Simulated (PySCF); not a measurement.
# CH4BrGeN: core binding energies at several levels of theory, part 2 of 2

PySCF 2.14.0. Atoms count from 0. The steps go on from the part before.

**9. Core-electron binding energies: SCAN, X2C**

What the job is given:

```
{"job": {"kind": "xps", "basis": "def2-TZVP"}, "charge": 0, "multiplicity": 1}
C      1.341983    -0.018898     0.420848
N      0.305547    -0.738796     0.427171
Ge    -1.322138    -0.208234    -0.252049
Br    -1.213457     1.940512    -1.139762
H      1.393868     1.006234    -0.000963
H      2.278390    -0.409560     0.859845
H     -1.707537    -1.166019    -1.384347
H     -2.337341    -0.177930     0.895308
```

Method: delta-SCF UKS SCAN, def2-TZVP on the ionised atom, pcseg-1 elsewhere, spin-free X2C.

What it wrote:

```text
ground state, core basis on atom 0 (C), 119 functions
  cycle   1  E = -4787.83435807  |g| = 4.05e-01
  cycle   2  E = -4787.72659010  |g| = 7.58e-01
  cycle   3  E = -4787.86939291  |g| = 1.72e-01
  cycle   4  E = -4787.87646644  |g| = 4.07e-02
  cycle   5  E = -4787.87697869  |g| = 1.44e-02
  cycle   6  E = -4787.87704297  |g| = 3.83e-03
  cycle   7  E = -4787.87704287  |g| = 1.68e-03
  cycle   8  E = -4787.87704177  |g| = 3.44e-04
  E(ground) = -4788.15664818 Eh
hole in C 1s of atom 0
  cycle   1  E = -4776.56674919  |g| = 1.46e+00
  cycle   2  E = -4774.16525046  |g| = 2.16e+00
  cycle   3  E = -4776.19241111  |g| = 1.17e+00
  cycle   4  E = -4776.96197649  |g| = 5.85e-01
  cycle   5  E = -4777.08577814  |g| = 2.79e-01
  cycle   6  E = -4777.12108618  |g| = 4.25e-02
  cycle   7  E = -4777.12221404  |g| = 1.42e-02
  cycle   8  E = -4777.12246252  |g| = 8.68e-03
  cycle   9  E = -4777.12259610  |g| = 7.20e-03
  cycle  10  E = -4777.12269104  |g| = 4.68e-03
  cycle  11  E = -4777.12276609  |g| = 2.71e-03
  cycle  12  E = -4777.12278885  |g| = 1.05e-03
  cycle  13  E = -4777.12278751  |g| = 4.27e-04
  E(ion) = -4777.39981044 Eh   <S^2> = 0.8304   hole on atom = 1.000   binding energy = 292.708 eV
ground state, core basis on atom 1 (N), 119 functions
  cycle   1  E = -4787.88961760  |g| = 2.77e-02
  cycle   2  E = -4787.88923272  |g| = 4.87e-02
  cycle   3  E = -4787.88974950  |g| = 1.33e-02
  cycle   4  E = -4787.88979197  |g| = 3.61e-03
  cycle   5  E = -4787.88979326  |g| = 7.49e-04
  cycle   6  E = -4787.88979252  |g| = 1.84e-04
  E(ground) = -4788.16799222 Eh
hole in N 1s of atom 1
  cycle   1  E = -4772.28804768  |g| = 1.81e+00
  cycle   2  E = -4769.46971262  |g| = 2.42e+00
  cycle   3  E = -4772.36699226  |g| = 9.50e-01
  cycle   4  E = -4772.98062259  |g| = 1.75e-01
  cycle   5  E = -4772.98062365  |g| = 1.65e-01
  cycle   6  E = -4772.99264605  |g| = 2.71e-02
  cycle   7  E = -4772.99309761  |g| = 8.51e-03
  cycle   8  E = -4772.99315822  |g| = 4.63e-03
  cycle   9  E = -4772.99318041  |g| = 2.38e-03
  cycle  10  E = -4772.99318886  |g| = 7.92e-04
  cycle  11  E = -4772.99318887  |g| = 2.87e-04
  E(ion) = -4773.26962484 Eh   <S^2> = 0.7835   hole on atom = 1.000   binding energy = 405.405 eV
```

Wall time 9.9 s (1 thread of Arm Neoverse V1, shared host); peak memory 0.35 GiB.

The holes in one table. −ε is the ground-state orbital energy:

| hole | stands for | environment | ΔSCF (eV) | −ε (eV) | ⟨S²⟩ |
| --- | --- | --- | --- | --- | --- |
| C1s on C0 | C0 | C=N carbon | 292.71 | 275.4 | 0.830 |
| N1s on N1 | N1 | imine nitrogen | 405.41 | 386.3 | 0.783 |

**10. Core-electron binding energies: SCAN, non-relativistic**

Settings changed since step 9:

```diff
@@ -1,2 +1,2 @@
-{"job": {"kind": "xps", "basis": "def2-TZVP"}, "charge": 0, "multiplicity": 1}
+{"job": {"kind": "xps", "x2c": false}, "charge": 0, "multiplicity": 1}
 C      1.341983    -0.018898     0.420848
```

Method: delta-SCF UKS SCAN, pcX-2 on the ionised atom, pcseg-1 elsewhere, non-relativistic.

What it wrote:

```text
ground state, core basis on atom 0 (C), 133 functions
  cycle   1  E = -4745.76498068  |g| = 4.28e-01
  cycle   2  E = -4745.64003556  |g| = 8.06e-01
  cycle   3  E = -4745.80052177  |g| = 1.83e-01
  cycle   4  E = -4745.80816565  |g| = 5.38e-02
  cycle   5  E = -4745.80903009  |g| = 1.55e-02
  cycle   6  E = -4745.80909917  |g| = 4.39e-03
  cycle   7  E = -4745.80909928  |g| = 1.68e-03
  cycle   8  E = -4745.80910386  |g| = 3.36e-04
  E(ground) = -4746.08469985 Eh
hole in C 1s of atom 0
  cycle   1  E = -4734.50025484  |g| = 1.49e+00
  cycle   2  E = -4732.06310469  |g| = 2.32e+00
  cycle   3  E = -4734.30360942  |g| = 1.08e+00
  cycle   4  E = -4734.91182439  |g| = 6.03e-01
  cycle   5  E = -4735.03992163  |g| = 2.66e-01
  cycle   6  E = -4735.07162946  |g| = 3.84e-02
  cycle   7  E = -4735.07246731  |g| = 1.67e-02
  cycle   8  E = -4735.07275280  |g| = 1.02e-02
  cycle   9  E = -4735.07290254  |g| = 6.83e-03
  cycle  10  E = -4735.07301765  |g| = 4.65e-03
  cycle  11  E = -4735.07309043  |g| = 2.35e-03
  cycle  12  E = -4735.07310222  |g| = 9.84e-04
  cycle  13  E = -4735.07310200  |g| = 3.45e-04
  E(ion) = -4735.34648735 Eh   <S^2> = 0.8386   hole on atom = 1.000   binding energy = 292.202 eV
ground state, core basis on atom 1 (N), 133 functions
  cycle   1  E = -4745.82242574  |g| = 4.98e-02
  cycle   2  E = -4745.82213518  |g| = 4.29e-02
  cycle   3  E = -4745.82218991  |g| = 4.01e-02
  cycle   4  E = -4745.82254830  |g| = 7.92e-03
  cycle   5  E = -4745.82255965  |g| = 1.21e-03
  cycle   6  E = -4745.82255804  |g| = 2.05e-04
  E(ground) = -4746.09682363 Eh
hole in N 1s of atom 1
  cycle   1  E = -4730.22922959  |g| = 1.86e+00
  cycle   2  E = -4727.40339117  |g| = 2.61e+00
  cycle   3  E = -4730.46381554  |g| = 8.37e-01
  cycle   4  E = -4730.92946760  |g| = 2.45e-01
  cycle   5  E = -4730.94272174  |g| = 1.79e-01
  cycle   6  E = -4730.95561698  |g| = 2.67e-02
  cycle   7  E = -4730.95599496  |g| = 1.07e-02
  cycle   8  E = -4730.95608148  |g| = 5.36e-03
  cycle   9  E = -4730.95611058  |g| = 2.20e-03
  cycle  10  E = -4730.95611650  |g| = 9.16e-04
  cycle  11  E = -4730.95611657  |g| = 2.71e-04
  E(ion) = -4731.22876476 Eh   <S^2> = 0.7867   hole on atom = 1.000   binding energy = 404.580 eV
```

Run time: 10 s. Hardware: 1 thread of Arm Neoverse V1, shared host; peak memory 0.39 GiB.

The holes in one table. −ε is the ground-state orbital energy:

| hole | stands for | environment | ΔSCF (eV) | −ε (eV) | ⟨S²⟩ |
| --- | --- | --- | --- | --- | --- |
| C1s on C0 | C0 | C=N carbon | 292.20 | 275.4 | 0.839 |
| N1s on N1 | N1 | imine nitrogen | 404.58 | 386.2 | 0.787 |

**11. Outcome**

The summary covers parts 1 to 2.

```
                                          quantity                 value
                                       point group                    Cs
              rotational constants (main isotopes)  4.77, 1.66, 1.25 GHz
                  C1s binding energies, SCAN/pcX-2          C0 292.30 eV
                  N1s binding energies, SCAN/pcX-2          N1 404.80 eV
                 C1s binding energies, B3LYP/pcX-2          C0 292.42 eV
                 N1s binding energies, B3LYP/pcX-2          N1 404.70 eV
                  C1s binding energies, PBE0/pcX-2          C0 291.86 eV
                  N1s binding energies, PBE0/pcX-2          N1 404.25 eV
                   C1s binding energies, PBE/pcX-2          C0 291.35 eV
                   N1s binding energies, PBE/pcX-2          N1 403.95 eV
                    N1s binding energies, HF/pcX-2          N1 404.09 eV
                  C1s binding energies, SCAN/pcX-1          C0 292.32 eV
                  N1s binding energies, SCAN/pcX-1          N1 404.84 eV
              C1s binding energies, SCAN/def2-TZVP          C0 292.71 eV
              N1s binding energies, SCAN/def2-TZVP          N1 405.41 eV
C1s binding energies, SCAN/pcX-2, non-relativistic          C0 292.20 eV
N1s binding energies, SCAN/pcX-2, non-relativistic          N1 404.58 eV
```

In words: Single values in the summary come from the first sound run of each kind (SCAN/pcX-2), which need not be the best level. The start of the PBE0/def2-SVP relaxation was shaken at random by about 0.01 Å, so part of the energy gained, and of the first lengths quoted, undoes that. Over 5 steps the energy fell by 0.137 eV; of the close pairs, C0–H5 changed most, 1.051 to 1.106 Å.
